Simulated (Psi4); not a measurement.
# GeH2ClO (SMILES [O][GeH2][Cl]) at UHF/STO-3G

What is the vertical ionisation energy of GeH2ClO at UHF/STO-3G? 

Program for the calculation: Psi4 1.11.

1 further run of the same task is left out (set aside as unsound or not needed).

## (1) Starting point

The species is GeH2ClO (5 atoms), meant as a doublet with charge 0. As SMILES, `[O][GeH2][Cl]`. Geometry: relaxed at PBE0-D4/def2-TZVP.

Bond lengths: O1–Ge2 1.781 Å, Ge2–Cl3 2.144 Å, Ge2–H4 1.531 Å, Ge2–H5 1.531 Å. Angles: O1–Ge2–Cl3 110.8°, O1–Ge2–H4 106.5°, O1–Ge2–H5 106.5°, Cl3–Ge2–H4 108.2°, Cl3–Ge2–H5 108.2°, H4–Ge2–H5 116.7°.

## (2) Energy and gradient at UHF/STO-3G

Input file clgeh2o.dat:

```
memory 2200 mb

molecule m {
  0 2
  O     -0.51476140    -1.11833992     3.07174982
  Ge     0.23375912    -0.15344576    -0.06519555
  Cl    -2.54565006     2.43793567    -1.47190768
  H      0.15306782    -2.53941397    -1.69886379
  H      2.76769288     1.23399116     0.08579357
  units au
  symmetry c1
  no_reorient
  no_com
}

set globals {
  basis         STO-3G
  reference     uhf
  puream        true
  e_convergence 1e-09
  d_convergence 1e-08
  scf_type      pk
  maxiter       100
}

e, wfn = gradient('hf', return_wfn=True)
oeprop(wfn, 'MULLIKEN_CHARGES', 'LOWDIN_CHARGES', 'MAYER_INDICES')
print_variables()
```

The run is started by

```bash
$ psi4 -i clgeh2o.dat -o clgeh2o.out -n 1
```

clgeh2o.out:

```text
[...]
  Running in c1 symmetry.
[...]
  Nuclear repulsion =  264.047620417348696
[...]
  Multiplicity = 2
[...]
  Nalpha       = 30
  Nbeta        = 29
[...]
    Number of basis functions: 34
[...]
   @UHF iter   1: -2581.14274884395400   -3.54783e+00   1.71569e-02 DIIS/ADIIS
[...]
   @UHF iter  13: -2581.38852494246612   -1.36424e-12   4.97635e-09 DIIS
[...]
   @S^2 Observed:                7.579437163E-01
[...]
    Orbital Energies [Eh]
    ---------------------
    Alpha Occupied:
       1A   -400.644840     2A   -103.633593     3A    -50.486831
       4A    -45.550985     5A    -45.550644     6A    -45.550288
       7A    -20.257854     8A    -10.326272     9A     -7.769775
      10A     -7.764704    11A     -7.764702    12A     -6.570854
      13A     -4.613814    14A     -4.611514    15A     -4.610720
      16A     -1.279497    17A     -0.999516    18A     -0.754412
      19A     -0.753149    20A     -0.750835    21A     -0.749701
      22A     -0.747381    23A     -0.662639    24A     -0.559825
      25A     -0.478911    26A     -0.462982    27A     -0.457273
      28A     -0.396376    29A     -0.378697    30A     -0.376972
    Alpha Virtual:
[...]
  @UHF Final Energy: -2581.38852494246612
   => Energetics <=
    Nuclear Repulsion Energy =            264.0476204173486963
    One-Electron Energy =               -4140.6865945562831257
    Two-Electron Energy =                1295.2504491964680255
    Total Energy =                      -2581.3885249424665744
  UHF NO Occupations:
  HONO-2 :   28  A 1.9997210
  HONO-1 :   29  A 1.9966229
[...]
 Multipole Moments:
 ------------------------------------------------------------------------------------
     Multipole            Electronic (a.u.)      Nuclear  (a.u.)        Total (a.u.)
 ------------------------------------------------------------------------------------
 L = 1.  Multiply by 2.5417464519 to convert [e a0] to [Debye]
 Dipole X            :         37.9233443          -36.9930897            0.9302547
 Dipole Y            :        -26.8966848           26.2824999           -0.6141849
 Dipole Z            :          4.0832136           -4.1477598           -0.0645462
 Magnitude           :                                                    1.1165854
[...]
  -Total Gradient:
     Atom            X                  Y                   Z
    ------   -----------------  -----------------  -----------------
       1        0.002456467899    -0.002526204679     0.001746538797
       2       -0.032162270445     0.018233564901     0.008527974349
       3        0.001257069299    -0.001014111528     0.000309000786
       4       -0.002538400108    -0.031537572167    -0.016731744039
       5        0.030987133378     0.016844323474     0.006148230102
[...]
  Mulliken Charges: (a.u.)
   Center  Symbol    Alpha    Beta     Spin     Total
       1     O     4.66376  3.58437  1.07938 -0.24813
       2    GE    15.52491 15.65196 -0.12705  0.82314
       3    CL     8.68940  8.69613 -0.00673 -0.38553
       4     H     0.56096  0.53377  0.02719 -0.09474
       5     H     0.56097  0.53377  0.02720 -0.09474
   Total alpha = 30.00000, Total beta = 29.00000, Total charge =  0.00000
  Lowdin Charges: (a.u.)
   Center  Symbol    Alpha    Beta     Spin     Total
       1     O     4.63437  3.56773  1.06664 -0.20210
[...]
```

Run time: 3.6 s. Hardware: 1 thread of Intel Xeon Platinum 8259CL at 2.50GHz (Skylake/Cascade Lake), shared host; peak memory 0.2 GiB.

## (3) The singlet cation at the same level

Input file job.json:

```json
{
  "schema_name": "qcschema_input",
  "schema_version": 1,
  "molecule": {
    "schema_name": "qcschema_molecule",
    "schema_version": 2,
    "symbols": ["O", "Ge", "Cl", "H", "H"],
    "geometry": [-0.5147614, -1.11833992, 3.07174982, 0.23375912, -0.15344576, -0.06519555, -2.54565006, 2.43793567, -1.47190768, 0.15306782, -2.53941397, -1.69886379, 2.76769288, 1.23399116, 0.08579357],
    "molecular_charge": 1,
    "molecular_multiplicity": 1,
    "fix_symmetry": "c1"
  },
  "driver": "gradient",
  "model": {
    "method": "scf",
    "basis": "STO-3G"
  },
  "keywords": {
    "puream": true,
    "e_convergence": 1e-09,
    "d_convergence": 1e-08,
    "scf_type": "pk",
    "scf_properties": ["QUADRUPOLE", "MAYER_INDICES", "MULLIKEN_CHARGES"]
  }
}
```

The run is started by

```bash
$ psi4 --qcschema job.json -n 1 --memory 2200MB
```

stdout:

```text
[...]
  Running in c1 symmetry.
[...]
  Nuclear repulsion =  264.047620417348696
[...]
  Multiplicity = 1
[...]
  Nalpha       = 29
  Nbeta        = 29
[...]
    Number of basis functions: 34
[...]
   @RHF iter   1: -2580.61882213753779   -3.02391e+00   2.18212e-02 ADIIS/DIIS
[...]
   @RHF iter  13: -2580.99196049061629   -9.09495e-13   8.21892e-09 DIIS
[...]
    Orbital Energies [Eh]
    ---------------------
    Doubly Occupied:
       1A   -400.952635     2A   -103.893794     3A    -50.793706
       4A    -45.858248     5A    -45.857355     6A    -45.857015
       7A    -20.910784     8A    -10.577287     9A     -8.021140
      10A     -8.015358    11A     -8.015052    12A     -6.874194
      13A     -4.918281    14A     -4.913806    15A     -4.912390
      16A     -1.670414    17A     -1.224374    18A     -1.064963
      19A     -1.057738    20A     -1.052281    21A     -1.049636
      22A     -1.048586    23A     -0.987423    24A     -0.920027
      25A     -0.832807    26A     -0.752103    27A     -0.655245
      28A     -0.604651    29A     -0.594475
[...]
  @RHF Final Energy: -2580.99196049061629
   => Energetics <=
    Nuclear Repulsion Energy =            264.0476204173486963
    One-Electron Energy =               -4122.3076223417056099
    Two-Electron Energy =                1277.2680414337405637
    Total Energy =                      -2580.9919604906162931
[...]
 Multipole Moments:
 ------------------------------------------------------------------------------------
     Multipole            Electronic (a.u.)      Nuclear  (a.u.)        Total (a.u.)
 ------------------------------------------------------------------------------------
 L = 1.  Multiply by 2.5417464519 to convert [e a0] to [Debye]
 Dipole X            :          2.3870054           -1.1800896            1.2069158
 Dipole Y            :         -2.3261346            0.8482108           -1.4779238
 Dipole Z            :          1.4205172           -0.0640067            1.3565104
 Magnitude           :                                                    2.3411589
 L = 2.  Multiply by 1.3450342976 to convert [e a0^2] to [Debye ang]
 Quadrupole XX       :       -121.0628400           98.5465365          -22.5163036
 Quadrupole XY       :         83.4695517          -82.5578139            0.9117379
[...]
  Mulliken Charges: (a.u.)
   Center  Symbol    Alpha    Beta     Spin     Total
       1     O     3.87964  3.87964  0.00000  0.24072
       2    GE    15.55365 15.55365  0.00000  0.89270
       3    CL     8.60783  8.60783  0.00000 -0.21567
       4     H     0.47944  0.47944  0.00000  0.04112
       5     H     0.47944  0.47944  0.00000  0.04113
   Total alpha = 29.00000, Total beta = 29.00000, Total charge =  1.00000
  Mayer Bond Indices:
[...]
  -Total Gradient:
     Atom            X                  Y                   Z
    ------   -----------------  -----------------  -----------------
       1        0.011449215472     0.015015006649    -0.048524469670
       2       -0.028392961963    -0.026019061806     0.096583350572
       3       -0.003472605731     0.008111414546    -0.012056645367
       4       -0.001229738130    -0.015059180079    -0.025805967894
       5        0.021646090413     0.017951820696    -0.010196267647
[...]
```

The result, in JSON:

```text
{
 "driver": "gradient",
 "model": {
  "method": "scf",
  "basis": "STO-3G"
 },
 "success": true,
 "return_result": [0.011449215472499646, 0.015015006649347573, -0.04852446966981422, -0.0283929619629371, -0.026019061805664608, 0.09658335057160107, -0.0034726057305246166, 0.008111414545844312, -0.012056645366518876, -0.001229738130238316, -0.01505918007894505, -0.02580596789351422, 0.021646090413432878, 0.017951820696256338, -0.010196267646751387],
 "properties": {
  "calcinfo_nbasis": 34,
  "calcinfo_nmo": 34,
  "calcinfo_nalpha": 29,
  "calcinfo_nbeta": 29,
  "calcinfo_natom": 5,
  "nuclear_repulsion_energy": 264.0476204173487,
  "return_energy": -2580.9919604906163,
  "return_gradient": [0.011449215472499646, 0.015015006649347573, -0.04852446966981422, -0.0283929619629371, -0.026019061805664608, 0.09658335057160107, -0.0034726057305246166, 0.008111414545844312, -0.012056645366518876, -0.001229738130238316, -0.01505918007894505, -0.02580596789351422, 0.021646090413432878, 0.017951820696256338, -0.010196267646751387],
  "scf_one_electron_energy": -4122.307622341706,
  "scf_two_electron_energy": 1277.2680414337406,
  "scf_dipole_moment": [1.2069157501242964, -1.4779238094049207, 1.356510430507573],
  "scf_total_energy": -2580.9919604906163,
  "scf_total_gradient": [0.011449215472499646, 0.015015006649347573, -0.04852446966981422, -0.0283929619629371, -0.026019061805664608, 0.09658335057160107, -0.0034726057305246166, 0.008111414545844312, -0.012056645366518876, -0.001229738130238316, -0.01505918007894505, -0.02580596789351422, 0.021646090413432878, 0.017951820696256338, -0.010196267646751387],
  "scf_iterations": 13
 }
}
```

Wall time 3.6 s (1 thread of Intel Xeon Platinum 8259CL at 2.50GHz (Skylake/Cascade Lake), shared host); peak memory 0.2 GiB.

## (4) What came out

At UHF/STO-3G:

| quantity | value |
| --- | --- |
| doublet GeH2ClO: total energy | -2581.38852 Eh |
| doublet GeH2ClO: dipole moment | 2.84 D |
| doublet GeH2ClO: HOMO energy (highest over α and β) | -9.74 eV |
| doublet GeH2ClO: LUMO energy (lowest over α and β) | 8.44 eV |
| doublet GeH2ClO: ⟨S²⟩ | 0.758 |
| doublet GeH2ClO: largest force on an atom | 1.951 eV/Å |
| singlet cation: total energy | -2580.99196 Eh |
| singlet cation: HOMO energy | -16.18 eV |
| singlet cation: LUMO energy | -7.96 eV |
| singlet cation: HOMO–LUMO gap | 8.22 eV |
| singlet cation: largest force on an atom | 5.347 eV/Å |
| vertical ionisation energy (to the singlet cation) | 10.791 eV |

**Reading.** Removing an electron at fixed nuclei costs 10.79 eV (1041 kJ/mol). The largest force (doublet GeH2ClO) is 1.95 eV/Å: the shape isn't a stationary point for this species at this level. Only the singlet of the ionised species was computed; a triplet could lie lower. In a minimal basis such a difference can be off by several eV, whatever the method. Mulliken charges (singlet cation) run from -0.22 on Cl3 to +0.89 on Ge2.
